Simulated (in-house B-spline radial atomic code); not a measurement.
# Ds⁹⁶⁺: a test of the number of damped steps

How far can the number of damped steps be changed before the Ds⁹⁶⁺ run goes wrong?

The numbers are computed with in-house B-spline radial atomic code version 1 (non-relativistic AM05, spin-polarised, spherical fractional occupations, point nucleus, basis-set limit), except any that are marked as measured or tabulated.

### Step 1. The atom as given

| Item | Value |
| --- | --- |
| element | darmstadtium (Z = 110) |
| charge | +96 |
| electrons | 14 |
| configuration | [Ne] 3s2 3p2 |
| Hamiltonian | non-relativistic |
| nucleus | point |

The outer shells:

[Ne] 3s2 3p2
```
[Ne] core
3s [↑↓]
3p [↑ ][↑ ][  ]
```

Where spins are not typed, each open shell is filled with up spins first.

A run counts as converged when the orbital gradient is under the tolerance times 110 hartree (or under the basis's noise floor) and the energy moved by less than 1e-8 hartree times the root of its size. Energy differences under 8e-05 hartree are noise.

Input settings:

```ini
Z = 110
electrons = 14.0
configuration = [Ne] 3s2 3p2
hamiltonian = nr
method = am05
spin_polarised = True
knot_spacing = 0.22
spline_order = 8
gauss_points = 12
box_radius = 0.62
max_iterations = 70
damping = 0.5
damped_steps = 3
diis_vectors = 10
tolerance = 1e-08
start = Thomas-Fermi
```

This reference run was done before. Its total energy is -25504.564622 hartree, and its levels are (the highest eight at most):

```
orbital  occupation  energy (eV)  <r> (bohr)
1s down           1    -155523.9     0.01373
  2s up           1     -35702.2     0.05644
2s down           1     -35691.8     0.05642
  2p up           3     -35135.2     0.04746
2p down           3     -35122.4     0.04745
  3s up           1     -15174.0      0.1305
3s down           1     -15134.8      0.1306
  3p up           2     -14957.6      0.1223
```

### Step 2. Number of damped steps 0

Changes to the settings of step 1:

```diff
@@ -12,3 +12,3 @@
 damping = 0.5
-damped_steps = 3
+damped_steps = 0
 diis_vectors = 10
```

Launch:

```bash
python run_scf.py task.json out
```

The settings of every run stand in task.json; they run in order.

From the run's result record (rounded, not every field):

```text
{
  "status": "converged",
  "scf [iteration, energy, orbital gradient]": [
    [1, -25452.7334353, 20.2],
    [2, -25504.4916039, 0.73],
    [3, -25504.5646217, 0.00126],
    [4, -25504.564622, 1.3e-05],
    [5, -25504.564622, 4.02e-08]
  ],
  "energy [hartree]": {"total": -25504.564622, "kinetic": 25503.1058797, "nuclear": -52361.2901309, "coulomb": 1555.81487691, "xc": -202.195247621},
  "orbitals [hartree, bohr; first row names the columns]": [
    ["name", "occ", "eps", "<r>"],
    ["1s up", 1.0, -5715.8375, 0.013729],
    ["1s down", 1.0, -5715.3964, 0.013728],
    ["2s up", 1.0, -1312.0316, 0.056442],
    ["2s down", 1.0, -1311.6491, 0.056423],
    ["2p up", 3.0, -1291.196, 0.047458],
    ["2p down", 3.0, -1290.723, 0.047451],
    ["3s up", 1.0, -557.63596, 0.13049],
    ["3s down", 1.0, -556.19198, 0.13061],
    ["3p up", 2.0, -549.68316, 0.12226]
  ],
  "sum_r [bohr^k]": {"-1": 476.0117, "1": 0.9306636, "2": 0.09734157},
  "energy_minus_base [hartree]": -3.27418093e-11
}
```

Wall time 0.04 s (1 thread, shared host).

energy_minus_base is the energy less that of the reference run.

### Step 3. Number of damped steps 1

Changes to the settings of step 2:

```diff
@@ -12,3 +12,3 @@
 damping = 0.5
-damped_steps = 0
+damped_steps = 1
 diis_vectors = 10
```

From the record:

```text
{
  "status": "converged",
  "scf [iteration, energy, orbital gradient]": [
    [1, -25452.7334353, 20.2],
    [2, -25504.4916039, 0.73],
    [3, -25504.5645166, 0.0272],
    [4, -25504.564622, 1.45e-05],
    [5, -25504.564622, 6.72e-08]
  ],
  "energy [hartree]": {"total": -25504.564622, "kinetic": 25503.1058817, "nuclear": -52361.290133, "coulomb": 1555.814877, "xc": -202.195247632},
  "orbitals [hartree, bohr; first row names the columns]": [
    ["name", "occ", "eps", "<r>"],
    ["1s up", 1.0, -5715.8375, 0.013729],
    ["1s down", 1.0, -5715.3964, 0.013728],
    ["2s up", 1.0, -1312.0316, 0.056442],
    ["2s down", 1.0, -1311.6491, 0.056423],
    ["2p up", 3.0, -1291.196, 0.047458],
    ["2p down", 3.0, -1290.723, 0.047451],
    ["3s up", 1.0, -557.63596, 0.13049],
    ["3s down", 1.0, -556.19198, 0.13061],
    ["3p up", 2.0, -549.68316, 0.12226]
  ],
  "sum_r [bohr^k]": {"-1": 476.0117, "1": 0.9306636, "2": 0.09734157},
  "energy_minus_base [hartree]": -3.27418093e-11
}
```

Wall time 0.04 s (1 thread, shared host).

### Step 4. Number of damped steps 8

Changes to the settings of step 3:

```diff
@@ -12,3 +12,3 @@
 damping = 0.5
-damped_steps = 1
+damped_steps = 8
 diis_vectors = 10
```

From the record:

```text
{
  "status": "converged",
  "scf [iteration, energy, orbital gradient]": [
    [1, -25452.7334353, 20.2],
    [2, -25504.4916039, 0.73],
    [3, -25504.5477076, 0.351],
    [4, -25504.5607063, 0.169],
    [5, -25504.5637157, 0.0814],
    [6, -25504.5644123, 0.0392],
    [7, -25504.5645734, 0.0189],
    [8, -25504.5646107, 0.00908],
    [9, -25504.5646194, 0.00437],
    [10, -25504.564622, 0.000163],
    [11, -25504.564622, 9.86e-08]
  ],
  "energy [hartree]": {"total": -25504.564622, "kinetic": 25503.1058895, "nuclear": -52361.2901412, "coulomb": 1555.81487747, "xc": -202.19524768},
  "orbitals [hartree, bohr; first row names the columns]": [
    ["name", "occ", "eps", "<r>"],
    ["1s up", 1.0, -5715.8375, 0.013729],
    ["1s down", 1.0, -5715.3964, 0.013728],
    ["2s up", 1.0, -1312.0316, 0.056442],
    ["2s down", 1.0, -1311.6491, 0.056423],
    ["2p up", 3.0, -1291.196, 0.047458],
    ["2p down", 3.0, -1290.723, 0.047451],
    ["3s up", 1.0, -557.63596, 0.13049],
    ["3s down", 1.0, -556.19198, 0.13061],
    ["3p up", 2.0, -549.68316, 0.12226]
  ],
  "sum_r [bohr^k]": {"-1": 476.0117, "1": 0.9306636, "2": 0.09734157},
  "energy_minus_base [hartree]": -4.00177669e-11
}
```

Wall time 0.07 s (1 thread, shared host).

### Step 5. Number of damped steps 30

Changes to the settings of step 4:

```diff
@@ -12,3 +12,3 @@
 damping = 0.5
-damped_steps = 8
+damped_steps = 30
 diis_vectors = 10
```

From the record:

```text
{
  "status": "converged",
  "scf [iteration, energy, orbital gradient]": [
    [1, -25452.7334353, 20.2],
    [2, -25504.4916039, 0.73],
    [3, -25504.5477076, 0.351],
    [4, -25504.5607063, 0.169],
    [5, -25504.5637157, 0.0814],
    [6, -25504.5644123, 0.0392],
    [7, -25504.5645734, 0.0189],
    [8, -25504.5646107, 0.00908],
    [9, -25504.5646194, 0.00437],
    [10, -25504.5646214, 0.0021],
    [11, -25504.5646218, 0.00101],
    [12, -25504.5646219, 0.000488],
    [13, -25504.564622, 0.000235],
    [14, -25504.564622, 0.000113],
    [15, -25504.564622, 5.44e-05],
    [16, -25504.564622, 2.62e-05],
    [17, -25504.564622, 1.26e-05],
    [18, -25504.564622, 6.08e-06],
    [19, -25504.564622, 2.93e-06],
    [20, -25504.564622, 1.41e-06],
    [21, -25504.564622, 6.79e-07]
  ],
  "energy [hartree]": {"total": -25504.564622, "kinetic": 25503.1059462, "nuclear": -52361.2902002, "coulomb": 1555.81487993, "xc": -202.195247965},
  "orbitals [hartree, bohr; first row names the columns]": [
    ["name", "occ", "eps", "<r>"],
    ["1s up", 1.0, -5715.8375, 0.013729],
    ["1s down", 1.0, -5715.3964, 0.013728],
    ["2s up", 1.0, -1312.0316, 0.056442],
    ["2s down", 1.0, -1311.6491, 0.056423],
    ["2p up", 3.0, -1291.196, 0.047458],
    ["2p down", 3.0, -1290.723, 0.047451],
    ["3s up", 1.0, -557.63596, 0.13049],
    ["3s down", 1.0, -556.19198, 0.13061],
    ["3p up", 2.0, -549.68316, 0.12226]
  ],
  "sum_r [bohr^k]": {"-1": 476.0117, "1": 0.9306636, "2": 0.09734157},
  "energy_minus_base [hartree]": -3.63797881e-11
}
```

Wall time 0.13 s (1 thread, shared host).

### Step 6. Results

| run | outcome | iterations | energy less the reference (hartree) |
| --- | --- | --- | --- |
| reference | converged | 7 | 0 |
| number of damped steps 0 | converged | 5 | below noise |
| number of damped steps 1 | converged | 5 | below noise |
| number of damped steps 8 | converged | 11 | below noise |
| number of damped steps 30 | converged | 21 | below noise |

What this shows: Of 4 changed inputs, 4 gave the reference energy within 8e-05 hartree. Among the runs that reach the reference energy the iterations number 5 to 21, against 7: this setting changes the number of steps, not the answer. No value tried here spoils the result.
